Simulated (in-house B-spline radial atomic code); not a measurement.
# Rn⁺: a fraction of an electron moved 5p → 6f

How does the RPBE energy of Rn⁺ change when part of an electron is moved 5p → 6f?

Program: in-house B-spline radial atomic code version 1. Level of theory: scalar-relativistic (spin-free one-electron X2C) RPBE, spin-polarised, spherical fractional occupations, Fermi nucleus, basis-set limit. These are calculated values, not measurements, unless marked.

**1. The atom as given**

- element: radon (Z = 86)
- charge: +1
- electrons: 85
- configuration: [Xe] 4f14 5d10 6s2 6p5
- Hamiltonian: scalar-relativistic (X2C)
- nucleus: Fermi, rms radius 5.691 fm

Outer shells as boxes (Hund's rule):

[Xe] 4f14 5d10 6s2 6p5
```
[Xe] core
4f [↑↓][↑↓][↑↓][↑↓][↑↓][↑↓][↑↓]
5d [↑↓][↑↓][↑↓][↑↓][↑↓]
6s [↑↓]
6p [↑↓][↑↓][↑ ]
```

Where spins are not typed, each open shell is filled with up spins first.

**2. The start, at fraction 0**

Input settings:

```ini
Z = 86
electrons = 85.0
configuration = [Xe] 4f14 5d10 6s2 6p5
hamiltonian = x2c
method = rpbe,pbe
spin_polarised = True
nucleus = fermi
rms_radius = 5.6915
mass_number = 222
atomic_mass = 222.017576017
speed_of_light = 137.035999084
```

The program writes no log. Results of the run, from its result record (rounded, main fields):

```text
{
  "status": "converged",
  "scf [iteration, energy, orbital gradient]": [
    [1, -23561.7769273, 1.07],
    [2, -23562.9430499, 0.143],
    [3, -23563.2552721, 0.031],
    [4, -23563.2686978, 0.0138],
    [5, -23563.2697987, 0.00213],
    [6, -23563.2699796, 0.00107],
    [7, -23563.2699991, 5.61e-05],
    [8, -23563.2699992, 2.27e-05],
    [9, -23563.2699992, 3.71e-06],
    [10, -23563.2699992, 1.48e-07]
  ],
  "energy [hartree]": {"total": -23563.2699992, "kinetic": 27953.814316, "nuclear": -60058.5262569, "coulomb": 8972.17818294, "xc": -430.736241184},
  "orbitals [hartree, bohr; first row names the columns]": [
    ["name", "occ", "eps", "<r>", "<r^2>", "<1/r>", "r_max"],
    ["1s up", 1.0, -3608.1727, 0.014143, 0.0002858, 123.9, 0.0080835],
    ["1s down", 1.0, -3608.1718, 0.014143, 0.0002858, 123.9, 0.0080835],
    ["2s up", 1.0, -657.17088, 0.062304, 0.0046679, 29.376, 0.053215],
    ["2s down", 1.0, -657.17054, 0.062304, 0.0046679, 29.375, 0.053215],
    ["2p up", 3.0, -560.84886, 0.057254, 0.0040302, 22.647, 0.044127],
    ["2p down", 3.0, -560.8482, 0.057254, 0.0040302, 22.647, 0.044127],
    ["3s up", 1.0, -161.47143, 0.16254, 0.030381, 10.46, 0.15094],
    ["3s down", 1.0, -161.47093, 0.16254, 0.030381, 10.46, 0.15094],
    ["3p up", 3.0, -134.07417, 0.16491, 0.031664, 8.6999, 0.15145],
    ["3p down", 3.0, -134.07359, 0.16491, 0.031664, 8.6999, 0.15145],
    ["3d up", 5.0, -106.2585, 0.15051, 0.026507, 7.9613, 0.12378],
    ["3d down", 5.0, -106.25797, 0.15051, 0.026507, 7.9613, 0.12378],
    ["4s up", 1.0, -38.75931, 0.35663, 0.1437, 4.3815, 0.3381],
    ["4s down", 1.0, -38.758488, 0.35662, 0.1437, 4.3815, 0.3381],
    ["4p up", 3.0, -29.725911, 0.38039, 0.16453, 3.7418, 0.35708],
    ["4p down", 3.0, -29.725036, 0.38039, 0.16453, 3.7418, 0.35708],
    ["4d up", 5.0, -19.367659, 0.39889, 0.18347, 3.3263, 0.36268],
    ["4d down", 5.0, -19.366667, 0.39888, 0.18346, 3.3264, 0.36268],
    ["5s up", 1.0, -7.7137281, 0.77012, 0.66364, 1.8497, 0.72134],
    ["5s down", 1.0, -7.7114581, 0.77016, 0.66367, 1.8495, 0.72138],
    ["5p up", 3.0, -5.0613938, 0.86873, 0.84869, 1.5587, 0.7996],
    ["5p down", 3.0, -5.0593837, 0.86858, 0.84825, 1.5588, 0.7997],
    ["4f up", 7.0, -8.2867689, 0.40745, 0.19658, 2.9494, 0.32104],
    ["4f down", 7.0, -8.2856635, 0.40743, 0.19656, 2.9495, 0.32104],
    ["5d up", 5.0, -2.0364683, 1.0774, 1.3293, 1.222, 0.9362],
    ["5d down", 5.0, -2.0322264, 1.0751, 1.3228, 1.2241, 0.93605],
    ["6s up", 1.0, -1.1319082, 1.8444, 3.8142, 0.71139, 1.6477],
    ["6s down", 1.0, -1.1092343, 1.8392, 3.7963, 0.71481, 1.6411],
    ["6p up", 3.0, -0.59768424, 2.3375, 6.183, 0.54518, 2.0218],
    ["6p down", 2.0, -0.57204773, 2.3493, 6.2622, 0.54382, 2.0179]
  ],
  "sum_r [bohr^k]": {"-1": 730.3721, "1": 48.91404, "2": 64.77324}
}
```

It took 0.31 s on 1 thread, shared host.

**3. 0.125 electron moved 5p → 6f**

The settings differ from step 2 so:

```diff
@@ -2,3 +2,3 @@
 electrons = 85.0
-configuration = [Xe] 4f14 5d10 6s2 6p5
+configuration = [Kr] 4d10 4f14 5s2 5p5.875 5d10 6s2 6p5 6f0.125
 hamiltonian = x2c
```

Main fields:

```text
{
  "status": "converged",
  "iterations": 12,
  "energy [hartree]": {"total": -23562.6378043, "kinetic": 27953.1034845, "nuclear": -60050.7356027, "coulomb": 8965.62231783, "xc": -430.628003953},
  "orbitals [hartree, bohr; first row names the columns]": [
    ["name", "occ", "eps", "<r>"],
    ["1s up", 1.0, -3608.2634, 0.014143],
    ["1s down", 1.0, -3608.2616, 0.014143],
    ["2s up", 1.0, -657.25733, 0.062304],
    ["2s down", 1.0, -657.25649, 0.062304],
    ["2p up", 3.0, -560.93576, 0.057254],
    ["2p down", 3.0, -560.93428, 0.057254],
    ["3s up", 1.0, -161.55605, 0.16254],
    ["3s down", 1.0, -161.55496, 0.16254],
    ["3p up", 3.0, -134.15886, 0.16491],
    ["3p down", 3.0, -134.15759, 0.16491],
    ["3d up", 5.0, -106.34315, 0.15051],
    ["3d down", 5.0, -106.34195, 0.15051],
    ["4s up", 1.0, -38.842742, 0.35662],
    ["4s down", 1.0, -38.840898, 0.35662],
    ["4p up", 3.0, -29.809175, 0.38038],
    ["4p down", 3.0, -29.807256, 0.38037],
    ["4d up", 5.0, -19.450739, 0.39888],
    ["4d down", 5.0, -19.448556, 0.39885],
    ["4f up", 7.0, -8.3696174, 0.40739],
    ["4f down", 7.0, -8.3670761, 0.40733],
    ["5s up", 1.0, -7.7908195, 0.76967],
    ["5s down", 1.0, -7.7833604, 0.76972],
    ["5p up", 3.0, -5.1350856, 0.8678],
    ["5p down", 2.875, -5.1280288, 0.86776],
    ["5d up", 5.0, -2.1028647, 1.0741],
    ["5d down", 5.0, -2.0947024, 1.0723],
    ["6s up", 1.0, -1.1774771, 1.8339],
    ["6s down", 1.0, -1.1539817, 1.8293],
    ["6p up", 3.0, -0.63545184, 2.3133],
    ["6p down", 2.0, -0.60915908, 2.324],
    ["6f up", 0.125, -0.041916927, 19.48]
  ],
  "sum_r [bohr^k]": {"-1": 730.2818, "1": 51.05884, "2": 119.6136},
  "energy_minus_base [hartree]": 0.632194874
}
```

Wall time 0.49 s (1 thread, shared host).

energy_minus_base is the energy less that of the reference run.

**4. 0.25 electron moved 5p → 6f**

The settings differ from step 3 so:

```diff
@@ -2,3 +2,3 @@
 electrons = 85.0
-configuration = [Kr] 4d10 4f14 5s2 5p5.875 5d10 6s2 6p5 6f0.125
+configuration = [Kr] 4d10 4f14 5s2 5p5.75 5d10 6s2 6p5 6f0.25
 hamiltonian = x2c
```

Main fields:

```text
{
  "status": "converged",
  "iterations": 13,
  "energy [hartree]": {"total": -23561.9983517, "kinetic": 27952.3841034, "nuclear": -60043.1371791, "coulomb": 8959.27699749, "xc": -430.522273496},
  "orbitals [hartree, bohr; first row names the columns]": [
    ["name", "occ", "eps", "<r>"],
    ["1s up", 1.0, -3608.3519, 0.014143],
    ["1s down", 1.0, -3608.3491, 0.014143],
    ["2s up", 1.0, -657.34149, 0.062304],
    ["2s down", 1.0, -657.34013, 0.062304],
    ["2p up", 3.0, -561.02038, 0.057254],
    ["2p down", 3.0, -561.01806, 0.057254],
    ["3s up", 1.0, -161.63833, 0.16254],
    ["3s down", 1.0, -161.63663, 0.16254],
    ["3p up", 3.0, -134.2412, 0.16491],
    ["3p down", 3.0, -134.23924, 0.16491],
    ["3d up", 5.0, -106.42547, 0.15051],
    ["3d down", 5.0, -106.42358, 0.15051],
    ["4s up", 1.0, -38.923805, 0.35662],
    ["4s down", 1.0, -38.920932, 0.35661],
    ["4p up", 3.0, -29.890066, 0.38037],
    ["4p down", 3.0, -29.887097, 0.38036],
    ["4d up", 5.0, -19.531443, 0.39886],
    ["4d down", 5.0, -19.52806, 0.39882],
    ["4f up", 7.0, -8.4500841, 0.40733],
    ["4f down", 7.0, -8.4460971, 0.40723],
    ["5s up", 1.0, -7.8654515, 0.76921],
    ["5s down", 1.0, -7.8527533, 0.76927],
    ["5p up", 3.0, -5.2063088, 0.86686],
    ["5p down", 2.75, -5.1941463, 0.86695],
    ["5d up", 5.0, -2.1668218, 1.0708],
    ["5d down", 5.0, -2.1546596, 1.0696],
    ["6s up", 1.0, -1.220618, 1.8238],
    ["6s down", 1.0, -1.1962025, 1.8197],
    ["6p up", 3.0, -0.67097039, 2.2905],
    ["6p down", 2.0, -0.64389177, 2.3005],
    ["6f up", 0.25, -0.049135217, 17.024]
  ],
  "sum_r [bohr^k]": {"-1": 730.1937, "1": 52.59846, "2": 149.0204},
  "energy_minus_base [hartree]": 1.27164745
}
```

Run time: 0.48 s. Hardware: 1 thread, shared host.

**5. 0.375 electron moved 5p → 6f**

The settings differ from step 4 so:

```diff
@@ -2,3 +2,3 @@
 electrons = 85.0
-configuration = [Kr] 4d10 4f14 5s2 5p5.75 5d10 6s2 6p5 6f0.25
+configuration = [Kr] 4d10 4f14 5s2 5p5.625 5d10 6s2 6p5 6f0.375
 hamiltonian = x2c
```

Main fields:

```text
{
  "status": "converged",
  "iterations": 13,
  "energy [hartree]": {"total": -23561.3516054, "kinetic": 27951.6548371, "nuclear": -60035.7340925, "coulomb": 8953.14706495, "xc": -430.419415055},
  "orbitals [hartree, bohr; first row names the columns]": [
    ["name", "occ", "eps", "<r>"],
    ["1s up", 1.0, -3608.4381, 0.014143],
    ["1s down", 1.0, -3608.4343, 0.014143],
    ["2s up", 1.0, -657.42328, 0.062304],
    ["2s down", 1.0, -657.42142, 0.062304],
    ["2p up", 3.0, -561.10264, 0.057253],
    ["2p down", 3.0, -561.09949, 0.057254],
    ["3s up", 1.0, -161.71818, 0.16254],
    ["3s down", 1.0, -161.71587, 0.16254],
    ["3p up", 3.0, -134.32111, 0.16491],
    ["3p down", 3.0, -134.31845, 0.16491],
    ["3d up", 5.0, -106.50536, 0.15051],
    ["3d down", 5.0, -106.50278, 0.15051],
    ["4s up", 1.0, -39.002413, 0.35661],
    ["4s down", 1.0, -38.998503, 0.35661],
    ["4p up", 3.0, -29.9685, 0.38037],
    ["4p down", 3.0, -29.964472, 0.38035],
    ["4d up", 5.0, -19.609686, 0.39885],
    ["4d down", 5.0, -19.605093, 0.39879],
    ["4f up", 7.0, -8.5280829, 0.40727],
    ["4f down", 7.0, -8.5226366, 0.40713],
    ["5s up", 1.0, -7.9375394, 0.76876],
    ["5s down", 1.0, -7.9195387, 0.76883],
    ["5p up", 3.0, -5.2749864, 0.86593],
    ["5p down", 2.625, -5.2576391, 0.86613],
    ["5d up", 5.0, -2.2282892, 1.0675],
    ["5d down", 5.0, -2.2120135, 1.0668],
    ["6s up", 1.0, -1.261439, 1.8143],
    ["6s down", 1.0, -1.2359392, 1.8105],
    ["6p up", 3.0, -0.70443005, 2.2689],
    ["6p down", 2.0, -0.67639724, 2.2789],
    ["6f up", 0.375, -0.055391991, 15.294]
  ],
  "sum_r [bohr^k]": {"-1": 730.1079, "1": 53.80603, "2": 167.2972},
  "energy_minus_base [hartree]": 1.91839376
}
```

It took 0.49 s on 1 thread, shared host.

**6. 0.5 electron moved 5p → 6f**

The settings differ from step 5 so:

```diff
@@ -2,3 +2,3 @@
 electrons = 85.0
-configuration = [Kr] 4d10 4f14 5s2 5p5.625 5d10 6s2 6p5 6f0.375
+configuration = [Kr] 4d10 4f14 5s2 5p5.5 5d10 6s2 6p5 6f0.5
 hamiltonian = x2c
```

Main fields:

```text
{
  "status": "converged",
  "iterations": 13,
  "energy [hartree]": {"total": -23560.6979456, "kinetic": 27950.9153137, "nuclear": -60028.6154894, "coulomb": 8947.32283171, "xc": -430.320601593},
  "orbitals [hartree, bohr; first row names the columns]": [
    ["name", "occ", "eps", "<r>"],
    ["1s up", 1.0, -3608.5209, 0.014143],
    ["1s down", 1.0, -3608.5163, 0.014143],
    ["2s up", 1.0, -657.50164, 0.062304],
    ["2s down", 1.0, -657.49926, 0.062304],
    ["2p up", 3.0, -561.18148, 0.057253],
    ["2p down", 3.0, -561.17749, 0.057253],
    ["3s up", 1.0, -161.7945, 0.16254],
    ["3s down", 1.0, -161.79156, 0.16254],
    ["3p up", 3.0, -134.3975, 0.16491],
    ["3p down", 3.0, -134.39411, 0.16491],
    ["3d up", 5.0, -106.58172, 0.15051],
    ["3d down", 5.0, -106.57844, 0.15051],
    ["4s up", 1.0, -39.077466, 0.3566],
    ["4s down", 1.0, -39.072506, 0.3566],
    ["4p up", 3.0, -30.043375, 0.38036],
    ["4p down", 3.0, -30.038278, 0.38033],
    ["4d up", 5.0, -19.684366, 0.39883],
    ["4d down", 5.0, -19.678551, 0.39876],
    ["4f up", 7.0, -8.60251, 0.40721],
    ["4f down", 7.0, -8.5955865, 0.40703],
    ["5s up", 1.0, -8.005986, 0.7683],
    ["5s down", 1.0, -7.9826017, 0.76839],
    ["5p up", 3.0, -5.3400337, 0.86502],
    ["5p down", 2.5, -5.3173949, 0.86532],
    ["5d up", 5.0, -2.2862198, 1.0644],
    ["5d down", 5.0, -2.2656724, 1.0642],
    ["6s up", 1.0, -1.2990793, 1.8052],
    ["6s down", 1.0, -1.2722716, 1.8019],
    ["6p up", 3.0, -0.73506679, 2.2492],
    ["6p down", 2.0, -0.70587209, 2.2594],
    ["6f up", 0.5, -0.061489989, 13.671]
  ],
  "sum_r [bohr^k]": {"-1": 730.0254, "1": 54.64591, "2": 174.7049},
  "energy_minus_base [hartree]": 2.5720536
}
```

It took 0.51 s on 1 thread, shared host.

(Continued in part 2 of 2.)
